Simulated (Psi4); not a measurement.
**SnNH4F (SMILES [NH2][SnH2][F]): r2SCAN/def2-SVP (core potential)**

What is the vertical singlet–triplet gap of SnNH4F at r2SCAN/def2-SVP (core potential)? 

The results are computed with Psi4 1.11.

8 further runs of the same task are left out: 8 that didn't finish. Runs told in other sessions of the task aren't counted.

### 1 Starting point

SnNH4F: 7 atoms, total charge 0, spin state singlet. As SMILES, `[NH2][SnH2][F]`. The shape is that of a PBE0-D4/def2-TZVP optimisation. This is one conformer, not always the lowest.

Bond lengths: N1–Sn2 1.995 Å, Sn2–F3 1.926 Å, N1–H4 1.008 Å, N1–H5 1.008 Å, Sn2–H6 1.699 Å, Sn2–H7 1.699 Å. Angles: N1–Sn2–F3 105.2°, N1–Sn2–H6 111.6°, N1–Sn2–H7 111.8°, F3–Sn2–H6 103.8°, F3–Sn2–H7 103.8°, Sn2–N1–H4 117.7°, Sn2–N1–H5 117.8°, H6–Sn2–H7 119.0°, H4–N1–H5 110.3°.

### 2 Energy and gradient at r2SCAN/def2-SVP (core potential)

Contents of input.inp:

```
memory 2.2 GB

molecule geom {
  0 1
  N     -0.824600     0.088300    -0.943000
  Sn     0.497700    -0.065100     0.542900
  F      0.233900    -1.827500     1.272400
  H     -1.584200     0.741400    -0.829600
  H     -0.469500     0.125500    -1.885700
  H      0.113100     0.971100     1.833800
  H      2.094900    -0.101800    -0.036600
  units angstrom
  symmetry c1
}

set puream true
set e_convergence 1e-09
set d_convergence 1e-08
set scf_type pk
set dft_radial_points 99
set dft_spherical_points 590

E = gradient("r2scan/def2-SVP")
```

Command:

```bash
$ psi4 -n 1 input.inp input.out
```

input.out:

```text
[...]
    !!!  WARNING: ECP capability is in beta. Please check occupations closely.  !!!
[...]
  Running in c1 symmetry.
[...]
  Nuclear repulsion =  145.283382765587589
[...]
  Multiplicity = 1
[...]
  Nalpha       = 21
  Nbeta        = 21
[...]
    Number of basis functions: 74
[...]
   @RKS iter   1:  -370.82013516258570   -1.30252e+00   1.25007e-02 DIIS/ADIIS
[...]
   @RKS iter  11:  -371.18314868429212   -9.15179e-12   6.97342e-09 DIIS
[...]
    Orbital Energies [Eh]
    ---------------------
    Doubly Occupied:
       1A    -24.418001     2A    -14.161429     3A     -5.061085
       4A     -3.401808     5A     -3.400166     6A     -3.399622
       7A     -1.057333     8A     -0.994609     9A     -0.990199
      10A     -0.986633    11A     -0.986204    12A     -0.962201
      13A     -0.787553    14A     -0.489614    15A     -0.452311
      16A     -0.356496    17A     -0.341160    18A     -0.338055
      19A     -0.298172    20A     -0.288859    21A     -0.230039
[...]
  @RKS Final Energy:  -371.18314868429212
   => Energetics <=
    Nuclear Repulsion Energy =            145.2833827655875893
    One-Electron Energy =                -882.5328383333346665
    Two-Electron Energy =                 403.0596578265099765
    DFT Exchange-Correlation Energy =     -36.9933509430550060
    Empirical Dispersion Energy =           0.0000000000000000
    VV10 Nonlocal Energy =                  0.0000000000000000
    Total Energy =                       -371.1831486842921208
[...]
 Multipole Moments:
 ------------------------------------------------------------------------------------
     Multipole            Electronic (a.u.)      Nuclear  (a.u.)        Total (a.u.)
 ------------------------------------------------------------------------------------
 L = 1.  Multiply by 2.5417464519 to convert [e a0] to [Debye]
 Dipole X            :         12.7441358          -12.6133992            0.1307366
 Dipole Y            :         10.6719838           -9.3422708            1.3297130
 Dipole Z            :          7.3721428           -7.9986764           -0.6265336
 Magnitude           :                                                    1.4757280
[...]
  -Total Gradient:
     Atom            X                  Y                   Z
    ------   -----------------  -----------------  -----------------
       1        0.002150606936     0.003287399833     0.000211269672
       2       -0.005490744181    -0.007180205598    -0.001692891303
       3        0.001518668616     0.010856718731    -0.004618375947
       4        0.005755531323    -0.004467093916    -0.000518229787
       5       -0.002201981186    -0.000116450402     0.007071566807
       6        0.000562221081    -0.001891449596    -0.001708355073
       7       -0.002377542725    -0.000301458534     0.001055583158
[...]
```

Run time: 53 s. Hardware: 1 thread of Intel Xeon Platinum 8259CL at 2.50GHz (Skylake/Cascade Lake), shared host; peak memory 1.1 GiB.

### 3 The triplet, same level

Contents of fh4nsn.py:

```python
import psi4

psi4.set_memory(2200000000)
psi4.set_num_threads(1)
psi4.core.set_output_file('psi4.out', False)

m = psi4.geometry("""
0 3
N     -0.824600     0.088300    -0.943000
Sn     0.497700    -0.065100     0.542900
F      0.233900    -1.827500     1.272400
H     -1.584200     0.741400    -0.829600
H     -0.469500     0.125500    -1.885700
H      0.113100     0.971100     1.833800
H      2.094900    -0.101800    -0.036600
symmetry c1
no_reorient
no_com
""")

psi4.set_options({
    'reference': 'uks',
    'puream': True,
    'e_convergence': 1e-09,
    'd_convergence': 1e-08,
    'scf_type': 'pk',
    'dft_radial_points': 99,
    'dft_spherical_points': 590,
    'maxiter': 100,
})

e, wfn = psi4.gradient('r2scan/def2-SVP', return_wfn=True)
psi4.oeprop(wfn, 'WIBERG_LOWDIN_INDICES', 'DIPOLE', 'QUADRUPOLE')
print('gradient / Eh bohr^-1')
print(e.np.round(6))
print(f'energy = {wfn.energy():.10f} Eh')
```

Command:

```bash
$ python fh4nsn.py
```

psi4.out (excerpt; [...] marks lines left out):

```text
[...]
    !!!  WARNING: ECP capability is in beta. Please check occupations closely.  !!!
[...]
  Running in c1 symmetry.
[...]
  Nuclear repulsion =  145.283382765587589
[...]
  Multiplicity = 3
[...]
  Nalpha       = 22
  Nbeta        = 20
[...]
    Number of basis functions: 74
[...]
   @UKS iter   1:  -370.48782063138776   -9.13731e-01   1.33315e-02 ADIIS/DIIS
[...]
   @UKS iter  20:  -370.98357174762981   -8.52651e-13   4.53999e-09 DIIS
[...]
   @S^2 Observed:                2.004858511E+00
[...]
  @UKS Final Energy:  -370.98357174762981
   => Energetics <=
    Nuclear Repulsion Energy =            145.2833827655875893
    One-Electron Energy =                -881.4544012175499574
    Two-Electron Energy =                 402.1382191255496537
    DFT Exchange-Correlation Energy =     -36.9507724212171169
    Empirical Dispersion Energy =           0.0000000000000000
    VV10 Nonlocal Energy =                  0.0000000000000000
    Total Energy =                       -370.9835717476298100
  UHF NO Occupations:
  HONO-2 :   20  A 1.9986128
  HONO-1 :   21  A 1.0000000
[...]
  -Total Gradient:
     Atom            X                  Y                   Z
    ------   -----------------  -----------------  -----------------
       1        0.043707112069     0.008228676844     0.041342555708
       2       -0.055725311163    -0.005971599036    -0.055577081793
       3        0.001809113784     0.014637947943    -0.006505781218
       4        0.038485365302    -0.020549370816    -0.000597783193
       5       -0.007277349136     0.004796499306     0.042793685633
       6       -0.003360806010    -0.004378398876    -0.017540114911
       7       -0.017740025016     0.003288319153    -0.004056532307
[...]
 Multipole Moments:
 ------------------------------------------------------------------------------------
     Multipole            Electronic (a.u.)      Nuclear  (a.u.)        Total (a.u.)
 ------------------------------------------------------------------------------------
[...]
```

The script printed:

```text
gradient / Eh bohr^-1
[[ 0.043707  0.008229  0.041343]
 [-0.055725 -0.005972 -0.055577]
 [ 0.001809  0.014638 -0.006506]
 [ 0.038485 -0.020549 -0.000598]
 [-0.007277  0.004796  0.042794]
 [-0.003361 -0.004378 -0.01754 ]
 [-0.01774   0.003288 -0.004057]]
energy = -370.9835717476 Eh
```

Run time: 1.8 min. Hardware: 1 thread of Intel Xeon Platinum 8259CL at 2.50GHz (Skylake/Cascade Lake), shared host; peak memory 1.1 GiB.

### 4 Results

Level: r2SCAN/def2-SVP (core potential).

| quantity | value |
| --- | --- |
| singlet: total energy | -371.18315 Eh |
| singlet: dipole moment | 3.75 D |
| singlet: HOMO energy | -6.26 eV |
| singlet: LUMO energy | -0.39 eV |
| singlet: HOMO–LUMO gap | 5.87 eV |
| singlet: largest force on an atom | 0.612 eV/Å |
| triplet: total energy | -370.98357 Eh |
| triplet: dipole moment | 3.56 D |
| triplet: HOMO energy (highest over α and β) | -1.86 eV |
| triplet: ⟨S²⟩ | 2.005 |
| triplet: largest force on an atom | 4.059 eV/Å |
| vertical energy of the triplet above the singlet | 5.431 eV |

In words: At this shape the triplet lies 5.43 eV (524 kJ/mol) above the singlet. The largest force (singlet) is 0.61 eV/Å: the shape isn't a stationary point for this species at this level.
